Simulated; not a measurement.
Predict the output of the script below (Python API).

The script, `run_states.py`:
```python
"""Restricted and unrestricted solutions of BGe(-), stretched and not."""

import dft as az
import numpy as np


def main() -> None:
    geometry_ang = [
        ("Ge", [0.0, 0.0, 0.0]),
        ("B", [0.0, 0.0, 2.075]),
    ]
    geometry = az.Crystal.molecule()
    for symbol, xyz in geometry_ang:
        geometry = geometry.atom(symbol, xyz)
    symbols = [site.symbol for site in geometry.cartesian_sites]

    start = np.array([site.position_ang for site in geometry.cartesian_sites])
    for factor in [1.0, 1.3]:
        xyz = (start - start.mean(axis=0)) * factor
        scaled = az.Crystal.molecule()
        for symbol, place in zip(symbols, xyz):
            scaled = scaled.atom(symbol, place.tolist())
        calc = (
            scaled.calculation()
            .basis(gaussian="def2-SVP")
            .functional("HF")
            .charge(-1)
            .spin("collinear", total=2)
        )
        for search in ("off", "standard"):
            try:
                rep = calc.scf(lower_state_search=search).run().report
            except az.DftError as error:
                print(f"x{factor} search {search}: {type(error).__name__}")
                continue
            state = rep["mean_field"]["state"]
            print(f"all distances x{factor}, search {search:8s} E = {rep['free_energy_ev']:.5f} eV  <S^2> = {abs(state['spin_squared']):.3f}  other states met: {len(rep['mean_field']['others'])}")


if __name__ == "__main__":
    main()
```

Running `python run_states.py` prints:
```text
all distances x1.0, search off      E = -57134.14355 eV  <S^2> = 2.602  other states met: 0
all distances x1.0, search standard E = -57134.17716 eV  <S^2> = 2.357  other states met: 12
all distances x1.3, search off      E = -57133.33612 eV  <S^2> = 2.979  other states met: 0
all distances x1.3, search standard E = -57133.33612 eV  <S^2> = 2.979  other states met: 12
```

Reading the output:
- Total energies depend on the basis set; only differences at equal settings carry meaning.
- The count of other states can hold repeated and symmetry-equivalent ends of the search; scaling all distances is a test, and for more than two atoms no physical path.
- The run takes the species as open-shell (spin multiplicity 3), which needn't be its ground state.
- The expectation value of S² is noticeably off S(S+1) in at least one run, so that state is spin-contaminated.
- The spin state was assumed, and another may lie lower.
- Anions want diffuse functions, which this basis lacks.
- Run time: 8.8 s on 1 thread of Arm Neoverse V1, with other jobs on the host, peak memory 0.17 GiB.
